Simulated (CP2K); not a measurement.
# PM3 run of InNH2F2 (SMILES [NH2][In]([F])[F])

What is the vertical electron affinity of InNH2F2 at PM3? 

The results are computed with CP2K 2026.2.

2 further runs of the same task are left out: 2 set aside as unsound or not needed. Runs told in other sessions of the task aren't counted.

## (1) The structure to begin with

The species is InNH2F2 (6 atoms), meant as a singlet with charge 0. SMILES: `[NH2][In]([F])[F]`. Geometry: relaxed at PBE0-D4/def2-TZVP.

Bond lengths: N1–In2 1.998 Å, In2–F3 1.935 Å, In2–F4 1.935 Å, N1–H5 1.011 Å, N1–H6 1.011 Å. Angles: N1–In2–F3 124.1°, N1–In2–F4 124.1°, F3–In2–F4 111.4°, In2–N1–H5 114.2°, In2–N1–H6 114.2°, H5–N1–H6 109.1°.

## (2) A single-point energy at PM3

molecule.inp

```
&GLOBAL
  PROJECT_NAME molecule
  RUN_TYPE ENERGY
  PRINT_LEVEL MEDIUM
&END

&FORCE_EVAL
  METHOD Quickstep
  &DFT
    &QS
      METHOD PM3
      EPS_DEFAULT 1.0E-10
      &SE
        &COULOMB
          CUTOFF [angstrom] 50
          RC_RANGE [angstrom] 0
        &END
        &EXCHANGE
          CUTOFF [angstrom] 50
          RC_RANGE [angstrom] 0
        &END
      &END
    &END
    &POISSON
      PERIODIC NONE
      POISSON_SOLVER ANALYTIC
    &END
    &SCF
      SCF_GUESS ATOMIC
      EPS_SCF 1.0E-07
      MAX_SCF 30
      &OT
        MINIMIZER CG
        PRECONDITIONER FULL_SINGLE_INVERSE
      &END
      &OUTER_SCF
        EPS_SCF 1.0E-07
        MAX_SCF 10
      &END
    &END
    ! extra output
    &PRINT
      &MOMENTS
        PERIODIC F
        REFERENCE COM
        MAX_MOMENT 1
      &END
      &MO_CUBES
        NLUMO 5
        NHOMO -1
        WRITE_CUBE F
      &END
      &HIRSHFELD OFF
      &END
    &END
  &END
  &SUBSYS
    &CELL
      ABC 13.1 14.1 11.8
      PERIODIC NONE
    &END
    &COORD
      UNIT bohr
      N     -0.4911398     2.1828226    -0.5302572
      In     0.5128717    -1.4091688     0.0549910
      F      3.5203708    -2.4281091     1.8689391
      F     -1.1667169    -4.2815525    -1.4617032
      H      0.0599043     3.3850664     0.8492429
      H     -2.3557326     2.4299988    -0.8683292
    &END
    &TOPOLOGY
      &CENTER_COORDINATES
      &END
    &END
  &END
&END
```

Run with:

```
$ OMP_NUM_THREADS=1 cp2k.psmp molecule.inp > molecule.out
```

The log of the run:

```text
CP2K| version string:                                       CP2K version 2026.2
[...]
 GLOBAL| Method name                                                        CP2K
[...]
 GLOBAL| Run type                                                         ENERGY
[...]
                             - Atoms:                                          6
[...]
                             - Spherical basis functions:                     18
[...]
 Number of electrons:                                                         24
[...]
     1 OT CG       0.80E-01    0.0     0.40053292       -39.0119626922 -3.90E+01
[...]
     5 OT CG       0.28E+00    0.0     0.00000005       -41.4597186224 -5.61E-13
  *** SCF run converged in     5 steps ***
  Core-core repulsion energy [eV]:                           1040.30900532231271
  Core Hamiltonian energy [eV]:                             -1924.42805703400290
  Two-electron integral energy [eV]:                         -488.11453261713382
  Electronic energy [eV]:                                   -2168.48532334257015
  Total energy [eV]:                                        -1128.17631802025699
  Atomic reference energy [eV]:                              1124.34207222593386
  Heat of formation [kcal/mol]:                               -88.41981554473546
[...]
 SE_DIPOLE| Moment [Debye]          1.80515134      -4.26849483      -0.16397002
 SE_DIPOLE| Derivative [a.u.]       0.00000000       0.00000000       0.00000000
 *** WARNING in qs_scf_post_se.F:140 :: Printing of MO cube files not ***
 *** implemented for Semi-Empirical method.                           ***
 ENERGY| Total FORCE_EVAL ( QS ) energy [hartree]            -41.459718622448335
[...]
```

Run time: 0.46 s. Hardware: 1 thread of Arm Neoverse V2, shared host.

## (3) The doublet anion at the same level

molecule.inp

```
&global
 project molecule
 run_type ENERGY
 print_level MEDIUM
&end global
&force_eval
 method QS
 &dft
  charge -1
  multiplicity 2
  uks T
  &qs
   method PM3
   eps_default 1.0E-10
   &se
    &coulomb
     cutoff [angstrom] 50
     rc_range [angstrom] 0
    &end coulomb
    &exchange
     cutoff [angstrom] 50
     rc_range [angstrom] 0
    &end exchange
   &end se
  &end qs
  &poisson
   periodic NONE
   poisson_solver ANALYTIC
  &end poisson
  &scf
   scf_guess ATOMIC
   eps_scf 1.0E-07
   max_scf 30
   &ot
    minimizer CG
    preconditioner FULL_SINGLE_INVERSE
   &end ot
   &outer_scf
    eps_scf 1.0E-07
    max_scf 10
   &end outer_scf
  &end scf
  &print
   &moments
    periodic F
    reference COM
    max_moment 1
   &end moments
   &mo_cubes
    nlumo 5
    nhomo -1
    write_cube F
   &end mo_cubes
   &hirshfeld OFF
   &end hirshfeld
  &end print
 &end dft
 &subsys
  &cell
   abc 13.1 14.1 11.8
   periodic NONE
  &end cell
  &coord
   UNIT bohr
   N     -0.4911398     2.1828226    -0.5302572
   In     0.5128717    -1.4091688     0.0549910
   F      3.5203708    -2.4281091     1.8689391
   F     -1.1667169    -4.2815525    -1.4617032
   H      0.0599043     3.3850664     0.8492429
   H     -2.3557326     2.4299988    -0.8683292
  &end coord
  &topology
   &center_coordinates
   &end center_coordinates
  &end topology
 &end subsys
&end force_eval
```

Run with:

```
$ OMP_NUM_THREADS=1 cp2k.psmp -i molecule.inp > molecule.out 2>&1
```

The log of the run:

```text
CP2K| version string:                                       CP2K version 2026.2
[...]
 GLOBAL| Method name                                                        CP2K
[...]
 GLOBAL| Run type                                                         ENERGY
[...]
                             - Atoms:                                          6
[...]
                             - Spherical basis functions:                     18
[...]
 Number of electrons:                                                         13
[...]
     1 OT CG       0.80E-01    0.0     0.18278854       -39.1508092187 -3.92E+01
[...]
    18 OT CG       0.59E+00    0.0     0.00000009       -41.5664241203 -1.93E-12
  *** SCF run converged in    18 steps ***
  Core-core repulsion energy [eV]:                           1040.30900532231271
  Core Hamiltonian energy [eV]:                             -1949.15179307831613
  Two-electron integral energy [eV]:                         -444.47426905427125
  Electronic energy [eV]:                                   -2171.38892760545150
  Total energy [eV]:                                        -1131.07992228313901
  Atomic reference energy [eV]:                              1124.34207222593386
  Heat of formation [kcal/mol]:                              -155.37852583895477
[...]
 SE_DIPOLE| Moment [Debye]          1.48776255      -2.63378357      -0.62696564
 SE_DIPOLE| Derivative [a.u.]       0.00000000       0.00000000       0.00000000
 *** WARNING in qs_scf_post_se.F:140 :: Printing of MO cube files not ***
 *** implemented for Semi-Empirical method.                           ***
 ENERGY| Total FORCE_EVAL ( QS ) energy [hartree]            -41.566424120345395
[...]
```

Wall time 0.85 s (1 thread of Arm Neoverse V2, shared host).

## (4) Results

Level: PM3.

| quantity | value |
| --- | --- |
| singlet InNH2F2: total energy | -41.45972 Eh |
| singlet InNH2F2: dipole moment | 4.64 D |
| singlet InNH2F2: heat of formation | -88.4 kcal/mol |
| doublet anion: total energy | -41.56642 Eh |
| doublet anion: heat of formation | -155.4 kcal/mol |
| vertical electron affinity (to the doublet anion) | 2.904 eV |

In words: At fixed nuclei the extra electron is bound by 2.90 eV (280 kJ/mol). A minimal valence basis can't be trusted even for the sign of an electron affinity.
